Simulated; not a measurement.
# Al5InN6: from a guess to a relaxed structure, part 4 of 4

The task: take a trial cell of Al5InN6 to zero force and stress.

DFT PBE, scalar-relativistic, plane waves, PAW.

## (6) Full relaxation

The end of the coarse run is made exact in the group found at a tolerance of 0.06 Å and reduced to its primitive cell.

File input.yaml:

```yaml
crystal:
  lattice:
    - [2.9522485618, 0.0, 0.0]
    - [-1.4761242809, 2.5567222528, 0.0]
    - [0.0, 0.0, 14.5967784615]
  atoms:
    - { symbol: Al, position: [0.0, 0.0, 0.0] }
    - { symbol: Al, position: [0.3333333333, 0.6666666667, 0.839591812] }
    - { symbol: Al, position: [0.6666666667, 0.3333333333, 0.6789805575] }
    - { symbol: Al, position: [0.3333333333, 0.6666666667, 0.3210194425] }
    - { symbol: Al, position: [0.6666666667, 0.3333333333, 0.160408188] }
    - { symbol: In, position: [0.0, 0.0, 0.5] }
    - { symbol: "N", position: [0.6666666667, 0.3333333333, 0.9198191904] }
    - { symbol: "N", position: [0.0, 0.0, 0.7595187009] }
    - { symbol: "N", position: [0.3333333333, 0.6666666667, 0.6026386265] }
    - { symbol: "N", position: [0.6666666667, 0.3333333333, 0.3973613735] }
    - { symbol: "N", position: [0.0, 0.0, 0.2404812991] }
    - { symbol: "N", position: [0.3333333333, 0.6666666667, 0.0801808096] }
basis:
  ecutwfc: 420
kpoints:
  mp_grid: { grid: [12, 12, 2] }
hamiltonian:
  xc: pbe
scf:
  occupations: { method: gaussian, width: 0.02 }
output:
  forces: true
  stress: true
  eigenvalues: true
  write_density: true
  write_potential: true
  elf: true
  volumetric_format: npy
relax:
  adjacent_minimum: "off"
  f_tol: 0.01
  max_steps: 80
  cell: { stress_tol: 0.05 }
```

Launch:

```console
$ dft run input.yaml --threads 1 --pin off --max-ram 2560MiB --backend cpu --events-out ev --progress --plain --runs-dir out
```

The log of the run:

```text
Warning: RAYON_NUM_THREADS=1 ignored (pool sized by the plan → 1); use --threads N
Engine: dft, aarch64-unknown-linux-gnu
Pseudopotentials: kind: paw
Pseudopotential: Al, paw, valence charge 3, recommended cutoff 420 eV (normal), Al.paw
Pseudopotential: In, paw, valence charge 13, recommended cutoff 420 eV (normal), In.paw
Pseudopotential: N, paw, valence charge 5, recommended cutoff 420 eV (normal), N.paw
Functional definition: PBE
  parameter kappa = 0.804
  parameter beta = 0.06672455060314922
  exchange = pbe_x(kappa = kappa, mu = beta*pi^2/3)
  correlation = pbe_c(beta = beta)
Crystal: 12 atoms, lattice volume = 110.178 Å³
Basis set: ecut = 420 eV, 2137 PW (Γ), exchange–correlation on 40×40×200 points (8 copies of the dense FFT grid, shifted against one another)
Bands: 41, of which v1, the nominal top of the filled ones, is band 29 counted from 1 (28 counted from 0)
Symmetry: 12 space group operations
Space group: P-3m1 (ITA 164), of the structure as read, at distance tolerance 4.8e-5 Å
k-points: 38 of 288
Non-local potential: Al, projectors of the file, l = 0: 2, l = 1: 2, l = 2: 1
Non-local potential: In, projectors of the file, l = 0: 2, l = 1: 2, l = 2: 2, l = 3: 2
Non-local potential: N, projectors of the file, l = 0: 2, l = 1: 2, l = 2: 1
PAW form: soft (Blöchl's): semilocal exchange-correlation on the pseudo side does not see the compensation charge
PAW one-centre angular grid: Al, 110 points (default); XC on 64 Gauss nodes
PAW one-centre angular grid: In, 590 points (default); XC on 64 Gauss nodes
PAW one-centre angular grid: N, 110 points (default); XC on 64 Gauss nodes
Initial density: superposition of atomic densities (neutral atoms: chi_scale 0, normalization atom), corrected by the library's trained network
Initial wavefunctions: pseudopotential atomic-orbital guess
Functional: x = pbe(κ = 0.804, μ = 0.2195149727645171), c = pbe(β = 0.06672455060314922)
SCF iter   1: F=—  HF=-10599.649941 eV  |F-HF|=—  |Δ(HF+E_count)|=         —  Δρ=2.26e-3  dr2=2.50e-2  ethr=1.77e-3  ⟨swp⟩=8.5  Hψ=8127  notcnv=0  defer=55
preconditioner: auto → none  [insulator: Δε(μ)=2.820 eV  Ē_g=14.838 eV  σ=0.020 eV  W_gap=1.00  n_scr=10 (ndim 8)  ℏωp=26.9 eV  f_vac=0.000  D(μ)=0.00/eV (n_scr^D=0)  ε∞_Penn≈4.3]
SCF iter   2: F=—  HF=-10599.645667 eV  |F-HF|=—  |Δ(HF+E_count)|=   4.27e-3  Δρ=1.05e-3  dr2=5.12e-3  ethr=4.31e-5  ⟨swp⟩=2.9  Hψ=2297  notcnv=0  defer=218
SCF iter   3: F=—  HF=-10599.644922 eV  |F-HF|=—  |Δ(HF+E_count)|=   7.45e-4  Δρ=4.43e-4  dr2=4.09e-4  ethr=8.82e-6  ⟨swp⟩=2.1  Hψ=1968  notcnv=0  defer=218
SCF iter   4: F=—  HF=-10599.644838 eV  |F-HF|=—  |Δ(HF+E_count)|=   8.39e-5  Δρ=1.77e-4  dr2=2.20e-5  ethr=7.05e-7  ⟨swp⟩=2.0  Hψ=1973  notcnv=0  defer=218
SCF iter   5: F=—  HF=-10599.644957 eV  |F-HF|=—  |Δ(HF+E_count)|=   1.18e-4  Δρ=3.79e-5  dr2=1.83e-6  ethr=3.79e-8  ⟨swp⟩=2.1  Hψ=2124  notcnv=0  defer=218
SCF iter   6: F=-10599.644956 eV  HF=-10599.644956 eV  |F-HF|=7.30e-9  |Δ(HF+E_count)|=   3.15e-7  Δρ=6.35e-6  dr2=3.12e-8  ethr=1.72e-10  ⟨swp⟩=16.2  Hψ=12760  notcnv=0
SCF 1 converged in 6 iterations: F = -10599.644956 eV  dr2 = 3.12e-8
relax step   1: F+E_penalty+E_count = -10599.64495626 eV  Δ(F+E_penalty+E_count) = +0.000e0 eV  max|allowed force component| = 3.326e-3 eV/Å  Δτ_max = 0.0000 Å  P = +0.041 GPa  Ω = 110.178 Å³  (6 SCF iters, dr2 threshold 1.00e-7 eV, accepted)
Crystal: 12 atoms, lattice volume = 110.190 Å³
Initial density: handed on by an earlier stage of this run
Initial wavefunctions: those handed on with the density
iter 1 solved again at ethr=3.50e-9 eV; its pass at ethr=3.10e-3 eV (dr2=2.03e-6 eV) is discarded
SCF iter   1: F=—  HF=-10599.644799 eV  |F-HF|=—  |Δ(HF+E_count)|=         —  Δρ=5.40e-5  dr2=2.41e-6  ethr=3.50e-9  ⟨swp⟩=2.7  Hψ=5882  notcnv=0
preconditioner: auto → none  [insulator: Δε(μ)=2.819 eV  Ē_g=14.861 eV  σ=0.020 eV  W_gap=1.00  n_scr=10 (ndim 8)  ℏωp=26.9 eV  f_vac=0.000  D(μ)=0.00/eV (n_scr^D=0)  ε∞_Penn≈4.3]
SCF iter   2: F=—  HF=-10599.644917 eV  |F-HF|=—  |Δ(HF+E_count)|=   1.18e-4  Δρ=1.99e-5  dr2=2.22e-7  ethr=3.50e-9  ⟨swp⟩=2.0  Hψ=2258  notcnv=0
iter 3 did not close the SCF: its close was put off for the readings that it lacked (scf_convergence_deferred on its scf_iter line)
SCF iter   3: F=-10599.644917 eV  HF=-10599.644917 eV  |F-HF|=8.48e-9  |Δ(HF+E_count)|=   4.13e-8  Δρ=5.05e-6  dr2=1.82e-8  ethr=3.83e-10  ⟨swp⟩=2.9  Hψ=2728  notcnv=0
iter 4 did not close the SCF: its close was put off for the readings that it lacked (scf_convergence_deferred on its scf_iter line)
SCF iter   4: F=-10599.644917 eV  HF=-10599.644917 eV  |F-HF|=2.60e-10  |Δ(HF+E_count)|=   1.27e-9  Δρ=1.31e-6  dr2=1.10e-9  ethr=3.14e-11  ⟨swp⟩=2.0  Hψ=2118  notcnv=0
iter 5 did not close the SCF: its close was put off for the readings that it lacked (scf_convergence_deferred on its scf_iter line)
SCF iter   5: F=-10599.644917 eV  HF=-10599.644917 eV  |F-HF|=1.27e-11  |Δ(HF+E_count)|=  1.64e-10  Δρ=3.40e-7  dr2=5.22e-11  ethr=1.90e-12  ⟨swp⟩=2.1  Hψ=2206  notcnv=0
SCF iter   6: F=-10599.644917 eV  HF=-10599.644917 eV  |F-HF|=3.64e-12  |Δ(HF+E_count)|=  2.91e-11  Δρ=7.39e-8  dr2=3.96e-12  ethr=1.00e-12  ⟨swp⟩=5.8  Hψ=7331  notcnv=0
SCF 2 converged in 6 iterations: F = -10599.644917 eV  dr2 = 3.96e-12
relax step   2: F+E_penalty+E_count = -10599.64491701 eV  Δ(F+E_penalty+E_count) = +3.926e-5 eV  max|allowed force component| = 8.733e-4 eV/Å  Δτ_max = 0.0002 Å  P = +0.014 GPa  Ω = 110.190 Å³  energy of the carried Pulay correction = -3.881e-5 eV  (6 SCF iters, rejected (line search))
Crystal: 12 atoms, lattice volume = 110.192 Å³
iter 1 solved again at ethr=6.59e-10 eV; its pass at ethr=3.10e-3 eV (dr2=3.82e-7 eV) is discarded
SCF iter   1: F=—  HF=-10599.644797 eV  |F-HF|=—  |Δ(HF+E_count)|=         —  Δρ=2.84e-5  dr2=4.78e-7  ethr=6.59e-10  ⟨swp⟩=2.8  Hψ=5882  notcnv=0
preconditioner: auto → none  [insulator: Δε(μ)=2.822 eV  Ē_g=14.861 eV  σ=0.020 eV  W_gap=1.00  n_scr=10 (ndim 8)  ℏωp=26.9 eV  f_vac=0.000  D(μ)=0.00/eV (n_scr^D=0)  ε∞_Penn≈4.3]
SCF iter   2: F=—  HF=-10599.644916 eV  |F-HF|=—  |Δ(HF+E_count)|=   1.19e-4  Δρ=1.22e-5  dr2=7.44e-8  ethr=6.59e-10  ⟨swp⟩=2.0  Hψ=2610  notcnv=0
SCF iter   3: F=—  HF=-10599.644916 eV  |F-HF|=—  |Δ(HF+E_count)|=   1.29e-8  Δρ=2.23e-6  dr2=5.79e-9  ethr=1.28e-10  ⟨swp⟩=2.6  Hψ=2670  notcnv=0
SCF iter   4: F=—  HF=-10599.644916 eV  |F-HF|=—  |Δ(HF+E_count)|=  8.40e-10  Δρ=6.86e-7  dr2=2.63e-10  ethr=9.98e-12  ⟨swp⟩=2.0  Hψ=2180  notcnv=0
iter 5 did not close the SCF: its close was put off for the readings that it lacked (scf_convergence_deferred on its scf_iter line)
SCF iter   5: F=-10599.644916 eV  HF=-10599.644916 eV  |F-HF|=1.82e-12  |Δ(HF+E_count)|=  6.00e-11  Δρ=2.26e-7  dr2=2.40e-11  ethr=1.00e-12  ⟨swp⟩=1.7  Hψ=1894  notcnv=0
SCF iter   6: F=-10599.644916 eV  HF=-10599.644916 eV  |F-HF|=1.82e-12  |Δ(HF+E_count)|=  7.28e-12  Δρ=3.86e-8  dr2=9.45e-13  ethr=1.00e-12  ⟨swp⟩=4.6  Hψ=6533  notcnv=0
SCF 3 converged in 6 iterations: F = -10599.644916 eV  dr2 = 9.45e-13
relax step   3: F+E_penalty+E_count = -10599.64491642 eV  Δ(F+E_penalty+E_count) = +3.985e-5 eV  max|allowed force component| = 8.979e-4 eV/Å  Δτ_max = 0.0001 Å  P = +0.010 GPa  Ω = 110.192 Å³  energy of the carried Pulay correction = -4.590e-5 eV  (6 SCF iters, accepted)
Initial wavefunctions: pseudopotential atomic-orbital guess (no wavefunctions were taken with the density)
iter 1 solved again at ethr=2.33e-8 eV; its pass at ethr=3.10e-3 eV (dr2=1.35e-5 eV) is discarded
SCF iter   1: F=—  HF=-10599.644859 eV  |F-HF|=—  |Δ(HF+E_count)|=         —  Δρ=2.71e-6  dr2=2.69e-9  ethr=2.33e-8  ⟨swp⟩=5.4  Hψ=13251  notcnv=0
SCF iter   2: F=—  HF=-10599.644977 eV  |F-HF|=—  |Δ(HF+E_count)|=   1.18e-4  Δρ=1.43e-6  dr2=1.39e-9  ethr=4.65e-12  ⟨swp⟩=3.1  Hψ=3587  notcnv=0
SCF iter   3: F=—  HF=-10599.644977 eV  |F-HF|=—  |Δ(HF+E_count)|=  2.36e-10  Δρ=9.71e-7  dr2=3.42e-10  ethr=2.40e-12  ⟨swp⟩=2.1  Hψ=2236  notcnv=0
iter 4 did not close the SCF: its close was put off for the readings that it lacked (scf_convergence_deferred on its scf_iter line)
SCF iter   4: F=-10599.644977 eV  HF=-10599.644977 eV  |F-HF|=1.82e-11  |Δ(HF+E_count)|=  5.64e-10  Δρ=2.77e-7  dr2=4.92e-11  ethr=1.00e-12  ⟨swp⟩=2.0  Hψ=2451  notcnv=0
iter 5 did not close the SCF: its close was put off for the readings that it lacked (scf_convergence_deferred on its scf_iter line)
SCF iter   5: F=-10599.644977 eV  HF=-10599.644977 eV  |F-HF|=1.82e-12  |Δ(HF+E_count)|=  4.37e-11  Δρ=3.90e-8  dr2=2.07e-12  ethr=1.00e-12  ⟨swp⟩=1.0  Hψ=1552  notcnv=0
iter 6 did not close the SCF: its close was put off for the readings that it lacked (scf_convergence_deferred on its scf_iter line)
SCF iter   6: F=-10599.644977 eV  HF=-10599.644977 eV  |F-HF|=3.64e-12  |Δ(HF+E_count)|=    0.00e0  Δρ=7.14e-9  dr2=4.71e-14  ethr=1.00e-12  ⟨swp⟩=1.0  Hψ=1552  notcnv=0
iter 7 did not close the SCF: its close was put off for the readings that it lacked (scf_convergence_deferred on its scf_iter line)
SCF iter   7: F=-10599.644977 eV  HF=-10599.644977 eV  |F-HF|=1.82e-12  |Δ(HF+E_count)|=    0.00e0  Δρ=2.59e-9  dr2=8.72e-15  ethr=1.00e-12  ⟨swp⟩=1.0  Hψ=1552  notcnv=0
SCF iter   8: F=-10599.644977 eV  HF=-10599.644977 eV  |F-HF|=0.00e0  |Δ(HF+E_count)|=    0.00e0  Δρ=9.04e-10  dr2=7.08e-16  ethr=1.00e-12  ⟨swp⟩=2.9  Hψ=4388  notcnv=0
SCF 4 converged in 8 iterations: F = -10599.644977 eV  dr2 = 7.08e-16
relax step   4: F+E_penalty+E_count = -10599.64497730 eV  Δ(F+E_penalty+E_count) = -6.089e-5 eV  max|allowed force component| = 8.987e-4 eV/Å  Δτ_max = 0.0000 Å  P = +0.011 GPa  Ω = 110.192 Å³  stress off target by 1.40e-2 GPa  SCF on the basis re-selected at this cell (its energy is not comparable with the rows above)  (8 SCF iters)
basis re-selected at this cell: Δ(F+E_penalty+E_count) = -6.089e-5 eV, ΔP = +0.001 GPa vs the last step (what re-selecting the basis moved, of the pressure what is left beyond the Pulay correction that the steps carried, after the strain that the cell walked since its last selection, with what the two solves' SCF thresholds leave and, on support functions, any second-order correction that the steps lacked; it is no measure of the basis error at this ecutwfc). This SCF's stress stands 1.40e-2 GPa from its target on what of the cell is left free (relax.cell.stress_tol is 5.00e-2 GPa) and its largest allowed force component is 8.99e-4 eV/Å (relax.f_tol is 1.00e-2 eV/Å): within both
SCF converged after 8 iterations
Free energy (F): -10599.644977 eV
Harris-Foulkes:  -10599.644977 eV  (|F-HF|=0.00e0)
Internal energy: -10599.644977 eV  (E = F + TS)
E sigma→0 (E₀):  -10599.644977 eV
Fermi energy:    12.828140 eV
--- Per-component energies (eV) ---
  E_band       = 227.734560
  E_kinetic    = 1180.242999
  E_local      = -3223.539595  (includes V_loc(G=0)·N_el)
  E_nonlocal   = 686.439368
  E_hartree    = 1374.246144
  E_xc         = -787.996157
  E_vxc        = -721.390904  (∫ρ·V_xc dr)
  E_paw        = -7259.323683  (= ΣΔE_a)
  E_vpaw       = -442.510202  (= ΣTr[D̂ρ^β])
  E_aug_tail   = 0.000605  (compensation charges beyond the density's cutoff)
  E_ewald      = -2569.714657
  E_smearing   = -0.000000  (= −TS)
  E_closure    = 0.000000  (closes the sum)
  Σ components = -10599.644977   (vs F -10599.644977, Δ=0.00e0)
--- Forces (eV/Å), atoms counted from 1 ---
  atom   1  Al     0.00000000    -0.00000000     0.00000000
  atom   2  Al    -0.00000000    -0.00000000    -0.00028832
  atom   3  Al     0.00000000     0.00000000     0.00017148
  atom   4  Al    -0.00000000    -0.00000000    -0.00017148
  atom   5  Al    -0.00000000     0.00000000     0.00028832
  atom   6  In    -0.00000000    -0.00000000     0.00000000
  atom   7  N     -0.00000000    -0.00000000     0.00007221
  atom   8  N      0.00000000    -0.00000000     0.00074986
  atom   9  N     -0.00000000     0.00000000    -0.00089869
  atom  10  N      0.00000000    -0.00000000     0.00089869
  atom  11  N      0.00000000     0.00000000    -0.00074986
  atom  12  N     -0.00000000     0.00000000    -0.00007221
  max |Σ_I F_I| component: 3.78e-18 eV/Å
--- Stress (GPa, compression-positive) ---
        0.009169       0.000000       0.000000
       -0.000000       0.009169      -0.000000
        0.000000      -0.000000       0.013969
  P = ⅓ Tr σ = 0.0108 GPa (0.108 kbar)
--- Band table (eV; the first three rows and the last of 38) ---
  k-point 0: bands = ["-5.5320", "-5.0684", "-4.9578", "-3.7464", "-3.5374", "-3.0249", "-2.9663", "-2.9663", "-2.5240", "-2.3552", "-2.3552", "3.3852", "5.2308", "5.4089", "8.6307", "8.9737", "10.3250", "10.3250", "10.4477", "10.4477", "10.7782", "10.7782", "10.9169", "10.9169", "11.2609", "11.2609", "11.3029", "11.3858", "11.3858", "14.4662", "16.7383", "16.8204", "16.9619", "17.2059", "17.2611", "20.1314", "21.6310", "21.6310", "22.0658", "22.2740", "22.2740"]
  k-point 1: bands = ["-5.4217", "-5.3792", "-4.4903", "-4.3094", "-3.0826", "-2.9978", "-2.9663", "-2.9663", "-2.7182", "-2.3552", "-2.3552", "3.7107", "4.2171", "6.9544", "7.0519", "10.2038", "10.3083", "10.3083", "10.5092", "10.5092", "10.6628", "10.6628", "10.7285", "11.0759", "11.0759", "11.1415", "11.1415", "11.4173", "11.4173", "14.6344", "16.4669", "16.8750", "16.8914", "17.2889", "17.3821", "20.0921", "21.6812", "21.6812", "22.0692", "22.0692", "22.3384"]
  k-point 2: bands = ["-5.4150", "-4.9696", "-4.8447", "-3.7360", "-3.4406", "-3.0013", "-2.9614", "-2.9168", "-2.5939", "-2.3667", "-2.1458", "3.5018", "5.2873", "5.5127", "8.5549", "8.7868", "9.7481", "9.9736", "10.1550", "10.3411", "10.3867", "10.5622", "10.5947", "10.6612", "10.8504", "10.9174", "11.1510", "11.3506", "11.4115", "14.7517", "17.1759", "17.2486", "17.4491", "17.6614", "17.6946", "20.1065", "20.9563", "21.4371", "21.6434", "21.9074", "22.0548"]
  k-point 37: bands = ["-3.7982", "-3.7982", "-2.7411", "-2.7411", "-2.4193", "-1.8698", "-1.8698", "-1.8632", "-1.8477", "-0.6810", "-0.6810", "5.0917", "5.1069", "5.1069", "5.3252", "5.3252", "5.4352", "6.4585", "6.5232", "6.5232", "6.5588", "6.8720", "6.8720", "9.3263", "9.3263", "9.3987", "9.4066", "9.4443", "9.4443", "15.7588", "16.6427", "16.6427", "18.3754", "18.4359", "18.4359", "20.0773", "20.0773", "20.9755", "21.0340", "21.1213", "21.1213"]
--- Relaxed structure (3 steps of the walk, 2 accepted, 1 SCFs on fresh bases) ---
  F+E_penalty+E_count = -10599.64497730 eV   max|allowed force component| = 8.987e-4 eV/Å   (the final SCF, on the basis selected at the relaxed cell)
  cell:  # Å, volume = 110.1916 Å³
    - [2.9522215560482064, 7.906864876237842e-35, 4.463043296547366e-20]
    - [-1.4761107780241032, 2.556698865137771, -2.231521648273683e-20]
    - [2.2066588534173768e-19, 7.818769490953732e-34, 14.598899567402203]
  atoms:
    - { symbol: Al, position: [6.030087747315669e-37, 6.538896377984189e-37, 1.1605751905989498e-22] }
    - { symbol: Al, position: [0.3333333333333333, 0.6666666666666666, 0.8395951653931245] }
    - { symbol: Al, position: [0.6666666666666666, 0.3333333333333333, 0.6789844144770686] }
    - { symbol: Al, position: [0.3333333333333333, 0.6666666666666666, 0.32101558552293147] }
    - { symbol: Al, position: [0.6666666666666666, 0.3333333333333333, 0.1604048346068755] }
    - { symbol: In, position: [0.0, 6.5388963779839304e-37, 0.5] }
    - { symbol: N, position: [0.6666666666666666, 0.3333333333333333, 0.919820770636337] }
    - { symbol: N, position: [4.452535527389531e-21, -2.759414271509324e-35, 0.7595268122486047] }
    - { symbol: N, position: [0.3333333333333333, 0.6666666666666666, 0.6026340753809905] }
    - { symbol: N, position: [0.6666666666666666, 0.3333333333333333, 0.39736592461900966] }
    - { symbol: N, position: [-4.452535527389512e-21, 2.57632517292577e-35, 0.24047318775139534] }
    - { symbol: N, position: [0.3333333333333333, 0.6666666666666666, 0.08017922936366309] }
```

It took 53 s on 1 thread of Arm Neoverse V2, shared host; peak memory 0.45 GiB.

The steps of the relaxation:

```csv
step,energy from step 1 (eV/cell),largest force component (eV/Å),pressure (GPa),volume (Å³)
1,0.0000,0.0033,0.04,110.18
2,0.0000,0.0009,0.01,110.19
3,0.0000,0.0009,0.01,110.19
4,0.0000,0.0009,0.01,110.19
```

Step 1 is the start. Step 4 repeats the geometry before it on a plane-wave basis chosen anew for that cell, so its energy need not be comparable with the rows above. Step 2 was tried and not accepted.

|  | before | after | change |
| --- | --- | --- | --- |
| a (Å) | 2.952 | 2.952 | 0.0 % |
| b (Å) | 2.952 | 2.952 | 0.0 % |
| c (Å) | 14.597 | 14.599 | 0.0 % |
| volume (Å³/atom) | 9.18 | 9.18 | 0.0 % |
| shortest distance (Å) | 2.036 | 2.037 | 0.0 % |
| space group (0.01 Å) | P-3m1 | P-3m1 | same |

The run keeps the 12 symmetry operations of the start, so it could not have lowered the symmetry.

Density in a lattice plane of the grid's cell (edges 2.95 and 14.60 Å, at 0.000 of the third edge), which holds Al and In and N.

Values in e/Å³, 12 rows by 6 columns:
```
 0.14  0.22  0.46  0.69  0.46  0.22
 0.34  0.28  0.21  0.18  0.21  0.28
 3.55  2.19  0.45  0.20  0.45  2.19
 0.16  0.17  0.23  0.27  0.23  0.17
 0.23  0.24  0.40  0.56  0.40  0.24
12.70  5.08  0.50  0.20  0.50  5.08
 0.23  0.24  0.40  0.56  0.40  0.24
 0.16  0.17  0.23  0.27  0.23  0.17
 3.55  2.19  0.45  0.20  0.45  2.19
 0.34  0.28  0.21  0.18  0.21  0.28
 0.14  0.22  0.46  0.69  0.46  0.22
 0.05  0.09  0.20  0.20  0.20  0.09
```
Columns run along the first of these edges and rows up along the second, over one cell in 6 and 12 even steps from the bottom left corner. Atoms in the plane (fractional): Al at (0.00, 0.00), In at (0.00, 0.50), N at (0.00, 0.76), N at (1.00, 0.24).

ELF in the same plane.

Ten even steps from ' ' (0.00) to '@' (0.80):
```
  --##%%##--
..::%%@@%%::
::::::==::::
@@@@**::**@@
..@@%%::%%@@
@@%%==..==%%
  ..++@@++..
  ::##@@##::
::::::++::::
    ::..::  
::::::++::::
  ::##@@##::
  ..++@@++..
@@%%==..==%%
..@@%%::%%@@
@@@@**::**@@
::::::==::::
..::%%@@%%::
  --##%%##--
    ::::::  
```
Columns run along the first of these edges and rows up along the second, over one cell in 6 and 20 even steps from the bottom left corner. Atoms in the plane (fractional): Al at (0.00, 0.00), In at (0.00, 0.50), N at (0.00, 0.76), N at (1.00, 0.24).

Both are smooth fields of the valence electrons: close to the nuclei they are not physical.

The highest ELF values outside the cores: 0.87 on the N–Al line, 0.8 Å from N; 0.85 in the shell around N, 0.8 Å from N.

## (7) Results

What follows sums up all 4 parts. Changes of volume or cell count from the first structure of part 1.

| quantity | value |
| --- | --- |
| symmetry at the end (tolerance 0.02 Å) | space group P-3m1 (No. 164) |
| conventional cell | a = 2.952 Å, b = 2.952 Å, c = 14.599 Å, α = 90.00°, β = 90.00°, γ = 120.00° |
| volume | 9.18 Å³/atom |
| energy over the elements (uncorrected; H, N, O, F and Cl as molecules) | -0.85 eV/atom |
| gap on the mesh | 2.82 eV |

The space group P-3m1 (No. 164) is kept, and the volume per atom shrinks by 33.3 % from the first guess. It lies below the elements, which doesn't yet make it stable: competing phases were not computed in this session. No finished test with a distortion of lower symmetry is shown, so the end may be a saddle point. Other magnetic orders were not searched.
